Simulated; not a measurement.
# BP (zinc blende): phonons, part 4 of 4

Aim: for BP (zinc blende), 7 runs in a chain (phonons).

DFT PBEsol, scalar-relativistic, plane waves, PAW. Earlier steps stand in the parts before.

**8. Phonons: volume × 0.8**

input.yaml

```yaml
crystal:
  lattice:
    - [0.0, 2.104960536, 2.104960536]
    - [2.104960536, 0.0, 2.104960536]
    - [2.104960536, 2.104960536, 0.0]
  atoms:
    - { symbol: B, position: [0.0, 0.0, 0.0] }
    - { symbol: P, position: [0.25, 0.25, 0.25] }
scf:
  occupations: { method: fixed }
output: {}
hamiltonian:
  xc: pbesol
basis:
  ecutwfc: 520
kpoints:
  mp_grid: { grid: [10, 10, 10] }
phonons:
  method: dfpt
  dielectric: true
  eigenvectors: false
  rigid_motions: translations
```

Command:

```bash
$ dft run input.yaml --threads 1 --pin off --max-ram 2867MiB --backend cpu --events-out ev --progress --plain --runs-dir out
```

Standard output:

```text
Engine: dft, x86_64-unknown-linux-gnu
Pseudopotentials: kind: paw
Pseudopotential: B, paw, valence charge 3, recommended cutoff 420 eV (normal), B.paw
Pseudopotential: P, paw, valence charge 5, recommended cutoff 420 eV (normal), P.paw
Functional definition: PBEsol
  exchange = pbesol_x
  correlation = pbesol_c
Crystal: 2 atoms, lattice volume = 18.654 Å³
Basis set: ecut = 520 eV, 531 PW (Γ), exchange–correlation on 48×48×48 points (8 copies of the dense FFT grid, shifted against one another)
Bands: 8, of which v1, the nominal top of the filled ones, is band 4 counted from 1 (3 counted from 0)
Symmetry: 24 space group operations
k-points: 171 of 1000 (irreducible under 4 space group operations, time reversal used)
Non-local potential: B, projectors of the file, l = 0: 2, l = 1: 2, l = 2: 1
Non-local potential: P, projectors of the file, l = 0: 2, l = 1: 2, l = 2: 2
PAW form: soft (Blöchl's): semilocal exchange-correlation on the pseudo side does not see the compensation charge
PAW frozen core: B, regenerated for the run's functional, and the local potential with it (the file was generated under x = pbe(κ = 0.804, μ = 0.2195149727645171), c = pbe(β = 0.06672455060314922))
PAW frozen core: P, regenerated for the run's functional, and the local potential with it (the file was generated under x = pbe(κ = 0.804, μ = 0.2195149727645171), c = pbe(β = 0.06672455060314922))
PAW one-centre angular grid: B, 110 points (default); XC on 64 Gauss nodes
PAW one-centre angular grid: P, 110 points (default); XC on 64 Gauss nodes
Initial density: superposition of atomic densities (neutral atoms: chi_scale 0, normalization atom), corrected by the library's trained network
Initial wavefunctions: pseudopotential atomic-orbital guess
Functional: x = pbesol(κ = 0.804, μ = 0.12345679012345678), c = pbesol(β = 0.046)
SCF iter   1: F=—  HF=-892.964183 eV  |F-HF|=—  |Δ(HF+E_count)|=         —  Δρ=6.12e-3  dr2=6.27e-3  ethr=1.77e-3  ⟨swp⟩=4.4  Hψ=9811  notcnv=0  defer=315
preconditioner: auto → none  [insulator: Δε(μ)=0.717 eV  Ē_g=14.486 eV  n_scr=0 (ndim 8)  ℏωp=24.3 eV  f_vac=0.000  ε∞_Penn≈3.8]
SCF iter   2: F=—  HF=-892.962539 eV  |F-HF|=—  |Δ(HF+E_count)|=   1.64e-3  Δρ=2.38e-3  dr2=8.54e-4  ethr=7.84e-5  ⟨swp⟩=2.2  Hψ=3169  notcnv=0  defer=335
SCF iter   3: F=—  HF=-892.962390 eV  |F-HF|=—  |Δ(HF+E_count)|=   1.48e-4  Δρ=6.81e-4  dr2=7.94e-5  ethr=1.07e-5  ⟨swp⟩=2.9  Hψ=2401  notcnv=0  defer=335
SCF iter   4: F=—  HF=-892.962368 eV  |F-HF|=—  |Δ(HF+E_count)|=   2.24e-5  Δρ=1.89e-4  dr2=3.24e-6  ethr=9.92e-7  ⟨swp⟩=2.1  Hψ=2041  notcnv=0  defer=215
SCF iter   5: F=—  HF=-892.962369 eV  |F-HF|=—  |Δ(HF+E_count)|=   6.70e-7  Δρ=4.50e-5  dr2=4.29e-7  ethr=4.05e-8  ⟨swp⟩=2.2  Hψ=1999  notcnv=0  defer=107
SCF iter   6: F=—  HF=-892.962369 eV  |F-HF|=—  |Δ(HF+E_count)|=   3.86e-9  Δρ=8.24e-6  dr2=1.36e-8  ethr=5.37e-9  ⟨swp⟩=2.2  Hψ=1974  notcnv=0  defer=43
SCF iter   7: F=-892.962369 eV  HF=-892.962369 eV  |F-HF|=2.05e-12  |Δ(HF+E_count)|=   4.55e-9  Δρ=1.75e-7  dr2=3.93e-12  ethr=1.25e-12  ⟨swp⟩=6.8  Hψ=9594  notcnv=0
SCF 1 converged in 7 iterations: F = -892.962369 eV  dr2 = 3.93e-12
NSCF: frozen V_eff on 74 k-points
DFPT response loops at Γ: preconditioner auto → none (the input reference at scf.mixing.eps_inf says where Resta's filter doesn't serve); β = 0.50; Broyden in place of MSR1
── the response to a field inside a basis, on 10×10×10 k-points: an SCF that follows is theirs, and a resumed run solves both again ──
Bands: 5, of which v1, the nominal top of the filled ones, is band 4 counted from 1 (3 counted from 0)
k-points: 110 of 1000 (irreducible under 6 space group operations, time reversal used)
Initial density: handed on by an earlier stage of this run
Initial wavefunctions: pseudopotential atomic-orbital guess (no wavefunctions were taken with the density)
Eigensolver: Dense (110 Hₖ)
SCF iter   1: F=—  HF=-892.962381 eV  |F-HF|=—  |Δ(HF+E_count)|=         —  Δρ=6.18e-5  dr2=1.94e-7  ethr=1.00e-1
preconditioner: auto → none  [insulator: Δε(μ)=1.000 eV  Ē_g=10.845 eV  n_scr=0 (ndim 8)  ℏωp=24.3 eV  f_vac=0.000  ε∞_Penn≈6.0]
SCF iter   2: F=-892.962381 eV  HF=-892.962381 eV  |F-HF|=5.47e-8  |Δ(HF+E_count)|=   1.31e-7  Δρ=3.01e-5  dr2=3.10e-8  ethr=2.42e-9
SCF 1 converged in 2 iterations: F = -892.962381 eV  dr2 = 3.10e-8
DFPT response loops at Γ: mixed as the last ones told, above
SCF converged after 7 iterations
Free energy (F): -892.962369 eV
Harris-Foulkes:  -892.962369 eV  (|F-HF|=2.05e-12)
Internal energy: -892.962369 eV  (E = F + TS)
E sigma→0 (E₀):  -892.962369 eV
Fermi energy:    12.539420 eV
--- Per-component energies (eV) ---
  E_band       = 40.989141
  E_kinetic    = 133.965833
  E_local      = -52.058857  (includes V_loc(G=0)·N_el)
  E_nonlocal   = 47.248347
  E_hartree    = 14.219489
  E_xc         = -98.303097
  E_vxc        = -105.607413  (∫ρ·V_xc dr)
  E_paw        = -630.355032  (= ΣΔE_a)
  E_vpaw       = -10.997749  (= ΣTr[D̂ρ^β])
  E_aug_tail   = -0.000002  (compensation charges beyond the density's cutoff)
  E_ewald      = -307.739857
  E_core_change = 0.060807  (= ΣΔE_core)
  E_smearing   = -0.000000  (= −TS)
  E_closure    = 0.000000  (closes the sum)
  Σ components = -892.962369   (vs F -892.962369, Δ=0.00e0)
--- Band table (eV; the first three rows and the last of 171) ---
  k-point 0: bands = ["-5.0751", "12.5394", "12.5394", "12.5394", "16.3759", "16.3759", "16.3759", "23.4466"]
  k-point 1: bands = ["-4.8599", "11.0612", "12.1934", "12.1934", "16.8600", "16.8600", "17.0002", "23.6411"]
  k-point 2: bands = ["-4.2192", "8.3626", "11.5502", "11.5502", "17.5432", "17.6371", "17.6371", "23.7044"]
  k-point 170: bands = ["1.1103", "3.4861", "5.3305", "6.6922", "17.3314", "19.4894", "21.4111", "22.2359"]
--- Phonons (Γ-DFPT): 2 representative perturbations + reference, on 171 of 1000 k-points (Σ response iterations 6) ---
  k mesh reduced under 4 symmetry operations, with k and −k counted as one. Each operation leaves every solved perturbation unchanged. A smaller set is not considered because the run solves the response to a homogeneous field
  ASR residual: 1.175e-4 → 0.000e0 eV/Å²; symmetrization residual: 5.511e-7 eV/Å²
  ASR residual per site (eV/Å²): 1.36e-5 1.18e-4
  Γ frequencies (cm⁻¹): 0.00 0.00 0.00 999.86 999.86 999.86
  ε∞ (high-frequency dielectric tensor):
        9.321407    -0.000000    -0.000000
       -0.000000     9.321407     0.000000
       -0.000000     0.000000     9.321407
  ε⁰ (static dielectric tensor: ions relaxed, cell fixed):
        9.860625    -0.000000    -0.000000
       -0.000000     9.860625     0.000000
       -0.000000     0.000000     9.860625
  ε⁰ − ε∞ (ionic part):
        0.539219     0.000000    -0.000000
        0.000000     0.539219     0.000000
       -0.000000     0.000000     0.539219
  softest optical mode at Γ: 999.86 cm⁻¹; the repairs (sum rule, projections) moved no ω² at Γ by more than (1.06 cm⁻¹)²
  Born effective charges Z* (e; rows j = field, columns β = displacement):
    site 0:
        -1.27967   -0.00000    0.00000
        -0.00000   -1.27967   -0.00000
         0.00000   -0.00000   -1.27967
    site 1:
         1.27967    0.00000   -0.00000
         0.00000    1.27967    0.00000
        -0.00000    0.00000    1.27967
  Z* charge neutrality: 4.566e-5 e pre-enforcement
  solved inside a basis spanned on kpoints, on 10×10×10 k-points, its susceptibility summed on 14×14×14: ε∞ is read to err by 2.7e-2, Z* by 5.4e-3 e (field_mesh: kpoints solves on kpoints); Z* is corrected for what the basis lacks
  optical modes at Γ without the LO–TO term, one row a degenerate level:
      ω (cm⁻¹)  modes    IR ((D/Å)²/amu)
        999.86      3            14.1438
  optical modes at Γ + LO–TO along q̂ = [1.0000, 0.0000, 0.0000]:
      ω (cm⁻¹)  modes    IR ((D/Å)²/amu)
        999.86      2             9.4292
       1028.37      1             4.7146
  optical modes at Γ + LO–TO along q̂ = [0.0000, 1.0000, 0.0000]:
      ω (cm⁻¹)  modes    IR ((D/Å)²/amu)
        999.86      2             9.4292
       1028.37      1             4.7146
  optical modes at Γ + LO–TO along q̂ = [0.0000, 0.0000, 1.0000]:
      ω (cm⁻¹)  modes    IR ((D/Å)²/amu)
        999.86      2             9.4292
       1028.37      1             4.7146
```

Wall time 26 s (1 thread of Intel Xeon at 2.30GHz, shared host); peak memory 0.46 GiB.

Optical levels at the zone centre, without the three acoustic modes and without the macroscopic field of LO modes (i: imaginary):

| cm⁻¹ | THz | modes | IR intensity ((D/Å)²/amu) |
| --- | --- | --- | --- |
| 1000 | 29.98 | 3 | 14.14 |

Diagonal Born charges in e, distinct sites:

| atom | Z*xx | Z*yy | Z*zz | mean |
| --- | --- | --- | --- | --- |
| B1 | -1.28 | -1.28 | -1.28 | -1.28 |
| P2 | 1.28 | 1.28 | 1.28 | 1.28 |

Each polar mode adds Δε = (4.92064×10⁷/V)·S/ν² along x (S its oscillator strength in e²/amu, ν in cm⁻¹, V = 18.65 Å³):

| ν (cm⁻¹) | S_xx | Δε |
| --- | --- | --- |
| 999.9 | 0.2044 | 0.54 |

The sum is 0.54; with ε∞,xx = 9.32 that makes 9.86, and the run's static tensor has 9.86.

For a wave vector along x the longitudinal modes lie at 1028 cm⁻¹. The Lyddane–Sachs–Teller product Π(ν_LO/ν_TO)² = 1.06 matches ε0/ε∞ = 1.06.

**9. The runs side by side**

The summary covers parts 1 to 4.

| quantity | value |
| --- | --- |
| optical modes at Γ (without the LO field) (step 2) | 780 cm⁻¹ |
| ε∞, principal values (step 2) | 9.33 |
| ε0 with the ions free (step 2) | 9.4 |
| mean Born charges (step 2) | B -0.43, P +0.43 e |
| LO modes for q along x (step 2) | 783 cm⁻¹ |
| optical modes at Γ (without the LO field) (step 3) | 803 cm⁻¹ |
| ε∞, principal values (step 3) | 9.31 |
| ε0 with the ions free (step 3) | 9.4 |
| mean Born charges (step 3) | B -0.53, P +0.53 e |
| LO modes for q along x (step 3) | 808 cm⁻¹ |
| optical modes at Γ (without the LO field) (step 4) | 837 cm⁻¹ |
| ε∞, principal values (step 4) | 9.29 |
| ε0 with the ions free (step 4) | 9.5 |
| mean Born charges (step 4) | B -0.66, P +0.66 e |
| LO modes for q along x (step 4) | 845 cm⁻¹ |
| optical modes at Γ (without the LO field) (step 5) | 873 cm⁻¹ |
| ε∞, principal values (step 5) | 9.29 |
| ε0 with the ions free (step 5) | 9.5 |
| mean Born charges (step 5) | B -0.81, P +0.81 e |
| LO modes for q along x (step 5) | 884 cm⁻¹ |
| optical modes at Γ (without the LO field) (step 6) | 912 cm⁻¹ |
| ε∞, principal values (step 6) | 9.29 |
| ε0 with the ions free (step 6) | 9.6 |
| mean Born charges (step 6) | B -0.96, P +0.96 e |
| LO modes for q along x (step 6) | 928 cm⁻¹ |
| optical modes at Γ (without the LO field) (step 7) | 954 cm⁻¹ |
| ε∞, principal values (step 7) | 9.30 |
| ε0 with the ions free (step 7) | 9.7 |
| mean Born charges (step 7) | B -1.11, P +1.11 e |
| LO modes for q along x (step 7) | 976 cm⁻¹ |
| optical modes at Γ (without the LO field) (step 8) | 1000 cm⁻¹ |
| ε∞, principal values (step 8) | 9.32 |
| ε0 with the ions free (step 8) | 9.9 |
| mean Born charges (step 8) | B -1.28, P +1.28 e |
| LO modes for q along x (step 8) | 1028 cm⁻¹ |

What this shows: No zone-centre mode (step 2) is imaginary. That tests stability at Γ alone. Of the static screening (step 2), 1 % comes from the ions' motion. The log warns that the force constants on this k mesh, and the frequencies and static response formed from them, are not converged. All optical modes at Γ (step 3) are real. The ions give 1 % of the static dielectric constant (step 3). All optical modes at Γ (step 4) are real. The ions give 2 % of the static dielectric constant (step 4).
